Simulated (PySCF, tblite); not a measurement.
# C₃H₇BrCl₂Si: geometry, infrared bands and NMR shifts

Wanted: the infrared bands and NMR shifts of C₃H₇BrCl₂Si (`CC[Si@@H](Br)C(Cl)Cl`), by calculation.

Programs: tblite 0.8.0 and PySCF 2.14.0, with density-fitted response routines of our own. Each step states its level of theory. These are calculated values for one molecule in the gas phase, unless marked as measured. Atoms are numbered from 0 throughout.

### Step 1. The molecule as given

14 atoms, charge 0, multiplicity 1; geometry from: force field or distance geometry start.

Bonds of the start (Å): C0–C1 1.51, C1–Si2 1.88, Si2–Br3 2.22, Si2–C4 1.83, C4–Cl5 1.79, C4–Cl6 1.77, C0–H7 1.09, C0–H8 1.10, C0–H9 1.10, C1–H10 1.09, C1–H11 1.11, Si2–H12 1.50, C4–H13 1.10.

### Step 2. Optimising the geometry with GFN2-xTB

The job: settings as JSON, then the geometry in Å.

```
{"job": {"kind": "relax", "xc": "GFN2-xTB", "basis": "xTB"}, "charge": 0, "multiplicity": 1}
C     -2.152500    -0.139900    -0.022700
C     -0.757200    -0.595300    -0.381600
Si     0.619800     0.658700    -0.109200
Br     0.766100     1.099200     2.062200
C      2.249200     0.121500    -0.751200
Cl     2.183400     0.028600    -2.539200
Cl     2.696400    -1.462900    -0.100000
H     -2.875400    -0.929700    -0.228000
H     -2.445800     0.738100    -0.607700
H     -2.253100     0.119700     1.043300
H     -0.746700    -0.904400    -1.427000
H     -0.526400    -1.501800     0.213500
H      0.190700     1.943000    -0.742900
H      3.050900     0.824800    -0.501300
```

Launch:

```
$ OMP_NUM_THREADS=1 python probes_run.py task.json out
```

One launch serves the whole session: the jobs run in the order shown.

Output:

```text
step      E/eV     max force
  0    -678.58849    2.610
  1    -678.69077    0.853
  2    -678.70664    0.288
  3    -678.71454    0.312
  4    -678.72063    0.264
  5    -678.72515    0.189
  6    -678.72791    0.133
  7    -678.72976    0.101
  8    -678.73089    0.096
  9    -678.73189    0.097
 10    -678.73280    0.094
 11    -678.73357    0.080
 12    -678.73406    0.057
 13    -678.73433    0.041
 14    -678.73454    0.043
 15    -678.73471    0.041
 16    -678.73486    0.041
 17    -678.73497    0.026
 18    -678.73508    0.033
 19    -678.73520    0.042
 20    -678.73533    0.042
 21    -678.73546    0.028
 22    -678.73561    0.032
 23    -678.73579    0.035
 24    -678.73599    0.036
 25    -678.73618    0.044
 26    -678.73638    0.042
 27    -678.73663    0.049
 28    -678.73688    0.049
 29    -678.73707    0.038
 30    -678.73719    0.035
 31    -678.73730    0.036
 32    -678.73745    0.046
 33    -678.73763    0.040
 34    -678.73778    0.028
 35    -678.73790    0.023
 36    -678.73800    0.038
 37    -678.73812    0.040
 38    -678.73822    0.029
 39    -678.73830    0.024
 40    -678.73837    0.025
 41    -678.73848    0.042
 42    -678.73864    0.053
 43    -678.73882    0.044
 44    -678.73894    0.023
 45    -678.73899    0.023
 46    -678.73903    0.019
 47    -678.73908    0.027
 48    -678.73913    0.024
 49    -678.73916    0.012
 50    -678.73918    0.011
 51    -678.73920    0.012
 52    -678.73923    0.017
 53    -678.73928    0.025
 54    -678.73934    0.028
 55    -678.73942    0.025
 56    -678.73950    0.026
 57    -678.73961    0.038
 58    -678.73974    0.040
 59    -678.73988    0.029
 60    -678.73999    0.022
 61    -678.74007    0.018
 62    -678.74012    0.017
 63    -678.74015    0.014
 64    -678.74017    0.013
 65    -678.74019    0.009
```

Relaxation path: (not every step is listed)

```csv
step,energy from step 0 (eV),largest force (eV/Å)
0,0.0000,2.6100
1,-0.1023,0.8530
2,-0.1182,0.2885
3,-0.1261,0.3122
4,-0.1321,0.2641
5,-0.1367,0.1893
6,-0.1394,0.1330
7,-0.1413,0.1006
8,-0.1424,0.0964
13,-0.1458,0.0409
18,-0.1466,0.0333
23,-0.1473,0.0352
28,-0.1484,0.0489
33,-0.1491,0.0398
38,-0.1497,0.0288
43,-0.1503,0.0435
48,-0.1506,0.0245
53,-0.1508,0.0250
58,-0.1513,0.0397
60,-0.1515,0.0219
61,-0.1516,0.0178
62,-0.1516,0.0171
63,-0.1517,0.0136
64,-0.1517,0.0130
65,-0.1517,0.0094
```

Close pairs (by a distance rule), those that changed most:

```csv
bond,before (Å),after (Å),change (Å)
Si2–C4,1.832,1.920,+0.088
Si2–H12,1.495,1.457,-0.038
C0–C1,1.511,1.527,+0.016
C1–H11,1.109,1.094,-0.015
C0–H9,1.102,1.088,-0.014
C4–Cl5,1.792,1.779,-0.013
C4–Cl6,1.770,1.780,+0.009
C1–Si2,1.882,1.891,+0.009
```

The next job starts from the end point, and lists it.

### Step 3. Harmonic vibrations with GFN2-xTB

The job: settings as JSON, then the geometry in Å.

```
{"job": {"kind": "ir", "xc": "GFN2-xTB", "basis": "xTB"}, "charge": 0, "multiplicity": 1}
C     -2.163253    -0.173323     0.028141
C     -0.772742    -0.614604    -0.422281
Si     0.531785     0.732079    -0.175634
Br     0.711544     1.199250     1.981582
C      2.263801     0.115749    -0.728182
Cl     2.320918     0.147613    -2.505571
Cl     2.563731    -1.538426    -0.143617
H     -2.879204    -0.980687    -0.107500
H     -2.504683     0.683283    -0.548529
H     -2.161365     0.104683     1.079996
H     -0.809181    -0.903006    -1.474336
H     -0.483271    -1.508353     0.137612
H      0.289078     2.007131    -0.838069
H      3.092163     0.728138    -0.375471
```

Output:

```text
mode    cm-1     km/mol
  1      26.1      2.60
  2      49.7      0.69
  3      76.3      6.40
  4      85.9      1.01
  5     120.0      6.66
  6     160.1      4.30
  7     200.4      9.84
  8     248.4      8.37
  9     275.3      3.46
 10     336.6     23.49
 11     428.1     12.74
 12     569.5      6.57
 13     626.5    102.43
 14     645.2     79.16
 15     697.6    168.53
 16     729.5     56.00
 17     741.3    170.19
 18     799.5     82.83
 19     981.8     18.55
 20    1023.8     14.22
 21    1071.8     16.26
 22    1133.2     11.94
 23    1161.3     44.84
 24    1224.8      3.16
 25    1281.4     16.54
 26    1425.7      2.18
 27    1452.1      4.62
 28    1505.5      3.38
 29    1510.1      6.20
 30    2316.1    206.52
 31    2951.0      4.61
 32    2953.8     23.30
 33    2977.9     19.95
 34    3032.8     29.62
 35    3033.8     28.11
 36    3042.4     17.85
```

The strongest bands and the atoms that carry them (share of the mass-weighted mode):

```csv
cm⁻¹,km/mol,atoms
626,102.4,H12 68 %
645,79.2,"C4 48 %, H12 26 %, Cl5 13 %"
698,168.5,"H12 51 %, C4 31 %"
730,56.0,"C1 28 %, Si2 22 %, H11 16 %, C4 10 %"
741,170.2,"H10 24 %, C1 19 %, H11 15 %, Si2 12 %"
800,82.8,"C4 56 %, Si2 20 %, H13 11 %"
1161,44.8,H13 94 %
2316,206.5,H12 97 %
```

### Step 4. Nuclear shieldings: PBE0/pcSseg-1

Settings changed since step 3:

```diff
@@ -1,2 +1,2 @@
-{"job": {"kind": "ir", "xc": "GFN2-xTB", "basis": "xTB"}, "charge": 0, "multiplicity": 1}
+{"job": {"kind": "nmr", "xc": "PBE0", "basis": "pcSseg-1"}, "charge": 0, "multiplicity": 1}
 C     -2.163253    -0.173323     0.028141
```

Method: GIAO PBE0/pcSseg-1 NMR shielding, non-relativistic, gas phase.

Output:

```text
coarse grid: 59224 points
cycle   1  E = -3901.3710409790  dE = -6.142e-01  |g| = 8.034e-01  |ddm| = 3.516e+00
cycle   2  E = -3901.3251191690  dE =  4.592e-02  |g| = 7.054e-01  |ddm| = 1.023e+00
cycle   3  E = -3901.4171805553  dE = -9.206e-02  |g| = 2.529e-01  |ddm| = 8.096e-01
cycle   4  E = -3901.4328464129  dE = -1.567e-02  |g| = 5.382e-02  |ddm| = 2.452e-01
cycle   5  E = -3901.4333773142  dE = -5.309e-04  |g| = 1.189e-02  |ddm| = 4.885e-02
cycle   6  E = -3901.4334130361  dE = -3.572e-05  |g| = 2.581e-03  |ddm| = 1.273e-02
cycle   7  E = -3901.4334144066  dE = -1.371e-06  |g| = 7.242e-04  |ddm| = 3.023e-03
final grid: 119720 points
cycle   8  E = -3901.4334037938  dE = -2.041e-09  |g| = 8.029e-04  |ddm| = 2.028e-03
cycle   9  E = -3901.4334037210  dE =  7.282e-08  |g| = 9.543e-04  |ddm| = 1.845e-03
cycle  10  E = -3901.4334039667  dE = -2.457e-07  |g| = 7.371e-05  |ddm| = 1.009e-03
cycle  11  E = -3901.4334039677  dE = -1.035e-09  |g| = 6.289e-06  |ddm| = 8.355e-05
cycle  12  E = -3901.4334039677  dE = -5.457e-12  |g| = 1.925e-06  |ddm| = 1.104e-05
converged SCF energy = -3901.4334039677

GIAO shielding tensors (ppm)
atom      isotropic    diamagn.    paramagn.     s11        s22        s33       span
  0 C      178.957     245.093     -66.137    173.380    174.478    189.012     15.631
  1 C      177.971     252.598     -74.628    171.846    178.714    183.352     11.506
  2 Si     337.932     876.777    -538.845    299.684    338.021    376.091     76.407
  3 Br    2693.496    3125.461    -431.965   2560.790   2649.465   2870.233    309.442
  4 C      112.074     251.570    -139.496     70.076    129.319    136.828     66.752
  5 Cl     740.846    1145.306    -404.460    444.329    754.033   1024.177    579.848
  6 Cl     744.514    1146.148    -401.634    467.907    744.304   1021.330    553.422
  7 H       30.257      27.433       2.824     24.733     27.347     38.691     13.959
  8 H       30.826      28.447       2.379     26.047     28.455     37.977     11.931
  9 H       30.417      29.060       1.357     24.122     31.662     35.468     11.346
 10 H       30.463      29.932       0.531     24.025     30.557     36.806     12.781
 11 H       30.233      30.555      -0.322     24.862     30.470     35.366     10.503
 12 H       26.543      27.758      -1.215     22.299     25.328     32.002      9.703
 13 H       26.048      28.737      -2.688     21.704     26.249     30.192      8.488
```

Wall time 88 s (1 thread of Arm Neoverse N1, shared host); peak memory 1 GiB.

Shifts follow as δ = σ(reference) − σ, with reference shieldings (ppm) from runs at the same level and on the same kind of geometry: 1H TMS 31.72, 13C TMS 186.9, 29Si TMS 349.2, 35Cl HCl 950, 79Br HBr 2622. The references are single molecules in the gas phase. Atoms listed in one row are averaged.

```csv
atoms,environment,σ (ppm),δ (ppm),δ scaled to CDCl3
C4,sp3 CH bonded to 2 Cl and Si,112.1,74.9,71.1
C1,sp3 CH2 bonded to Si,178.0,9.0,6.8
C0,methyl carbon,179.0,8.0,5.9
H13,hydrogen on an sp3 CH bonded to 2 Cl and Si,26.05,5.67,5.45
H12,"hydrogen on a silicon bonded to 2 C, Br",26.54,5.17,–
H11,hydrogen on an sp3 CH2 bonded to Si,30.23,1.48,1.50
H10,hydrogen on an sp3 CH2 bonded to Si,30.46,1.25,1.29
"H7, H8, H9",hydrogen on a methyl carbon,30.50,1.22,1.25
Si2,"silicon bonded to 2 C, Br, H",337.9,11.2,–
Br3,bromine bonded to Si,2693,-71,–
Cl5,chlorine bonded to C,741,209,–
Cl6,chlorine bonded to C,745,205,–
```

The scaled column applies a straight-line fit of computed shieldings to shifts measured in CDCl3, with any fitted terms for Cl, Br or S neighbours (root-mean-square error 0.16 ppm for H, 1.9 ppm for C).

The run also stored atomic charges by several schemes (e):

```csv
atoms,Mulliken,IAO,Hirshfeld,ESP fit
C0,-0.29,-0.41,-0.12,-0.36
C1,-0.57,-0.54,-0.16,0.05
Si2,0.94,0.87,0.33,0.18
Br3,-0.36,-0.26,-0.10,-0.11
C4,-0.46,-0.38,-0.06,-0.63
Cl5,-0.08,-0.06,-0.04,0.02
Cl6,-0.07,-0.06,-0.04,0.01
```

Mayer bond orders: C0–C1 1.05, C1–Si2 0.95, Si2–Br3 0.94, Si2–C4 0.74, C4–Cl5 0.98, C4–Cl6 0.99.

Orbitals, density, ELF and potential are computed afterwards from the orbital file.

Frontier orbitals at PBE0/pcSseg-1, with the share of their density that lies nearest to each atom:

```csv
orbital,energy (eV),lies on
HOMO,-8.20,"Br3 23 %; Cl5, Cl6 about 21 % each; C4 14 %"
LUMO,-0.39,"C4 25 %; Cl5, Cl6 about 22 % each; Si2 9 %"
```

ELF in a plane through or near 6 of the atoms.

Values, 10 rows by 14 columns:
```
0.00 0.00 0.00 0.00 0.00 0.00 0.00 0.00 0.00 0.00 0.00 0.00 0.00 0.00
0.00 0.00 0.00 0.00 0.00 0.24 0.46 0.40 0.07 0.00 0.00 0.00 0.00 0.00
0.00 0.00 0.00 0.00 0.13 0.66 0.81 0.79 0.51 0.00 0.00 0.00 0.00 0.00
0.00 0.00 0.06 0.31 0.01 0.31 0.74 0.61 0.09 0.12 0.44 0.01 0.00 0.00
0.00 0.00 0.96 1.00 0.72 0.62 0.85 0.15 0.11 0.75 0.75 0.06 0.00 0.00
0.00 0.00 0.06 0.60 0.64 0.90 0.37 0.94 0.52 0.19 0.79 0.68 0.05 0.00
0.00 0.00 0.11 0.24 0.22 0.04 0.04 0.84 0.93 0.09 0.94 0.95 0.04 0.00
0.00 0.00 0.07 0.17 0.11 0.02 0.01 0.63 0.70 0.01 0.01 0.00 0.00 0.00
0.00 0.00 0.00 0.00 0.00 0.00 0.00 0.00 0.00 0.00 0.00 0.00 0.00 0.00
0.00 0.00 0.00 0.00 0.00 0.00 0.00 0.00 0.00 0.00 0.00 0.00 0.00 0.00
```
The map spans 11.4 Å across and 10.1 Å up, centred on the molecule. Atoms in the plane (x, y in Å): C0 (2.2, 0.0), C1 (0.8, -0.6), Si2 (-0.6, 0.7), C4 (-2.3, -0.1), H7 (2.9, -0.8), H13 (-3.1, 0.6).

log10 of the density (e/Å³) in the same plane.

Ten even steps from ' ' (-4.0) to '@' (1.3):
```
                      ........                          
                  ..::--------::..                      
                ..::--========----..                    
              ..::====++++++++====--..                  
            ..::--==++********++==--::....              
        ....::::--==++********++==----::::....          
      ..::--========++********++==========--::..        
    ..::====++++++++**********++====++++++==--::..      
    ..--++**####******%%@@%%****++**####**++==--::      
    ..--++**##%%%%######%%##########%%@@##**==--::..    
    ..--==++**##@@%%##****##########%%%%##**++==--..    
    ::--==++**####****++++**##%%%%##########++==--..    
    ::--==++++****++++====****####**++++**++====::..    
    ::--====++++++++==--==++******++========--::..      
    ..::--==========------==========--::::::....        
      ..::----------::::::::------::::..                
          ....::::....      ......                      
                                                        
                                                        
                                                        
```
The map spans 11.4 Å across and 10.1 Å up, centred on the molecule. Atoms in the plane (x, y in Å): C0 (2.2, 0.0), C1 (0.8, -0.6), Si2 (-0.6, 0.7), C4 (-2.3, -0.1), H7 (2.9, -0.8), H13 (-3.1, 0.6).

On the surface of density 0.002 e/bohr³ the electrostatic potential runs from -0.51 V near Cl6 to 1.30 V near H13.

### Step 5. What came out

```
                                                              quantity                             value
                             strongest single infrared mode (GFN2-xTB)             2316 cm⁻¹, 207 km/mol
                                          zero-point energy (GFN2-xTB)                     58.5 kcal/mol
                                13C shifts against TMS (PBE0/pcSseg-1)                74.9, 9.0, 8.0 ppm
1H shifts against TMS (PBE0/pcSseg-1, means over atoms taken as alike)  5.67, 5.17, 1.48, 1.25, 1.22 ppm
                               29Si shifts against TMS (PBE0/pcSseg-1)                          11.2 ppm
                               79Br shifts against HBr (PBE0/pcSseg-1)                           -71 ppm
                               35Cl shifts against HCl (PBE0/pcSseg-1)                      209, 205 ppm
                                 surface potential, least and greatest                -0.51 V and 1.30 V
```

What this shows: Over 65 steps the energy fell by 0.152 eV; of the close pairs, Si2–C4 changed most, 1.832 to 1.920 Å. All 36 modes are real, so the xTB geometry is a minimum. The strongest single mode, at 2316 cm⁻¹, moves mainly H12. GFN2-xTB is a fitted tight-binding method: band positions and strengths are rough. Its intensities can rank the bands wrongly. C4 stands next to heavy halogen, whose spin-orbit shielding this run leaves out, so the computed shift lies too far downfield, most of all for carbon beside Br or I. H13 (hydrogen on an sp3 CH bonded to 2 Cl and Si) lies farthest downfield among hydrogen, at 5.67 ppm; its carbon carries Cl, an electronegative neighbour. By nearest atom (PBE0/pcSseg-1), the HOMO sits on Br3 23 %; Cl5, Cl6 about 21 % each and the LUMO on C4 25 %; Cl5, Cl6 about 22 % each. Spin-orbit coupling is left out, which matters for shieldings and couplings at and beside the heavy atoms.
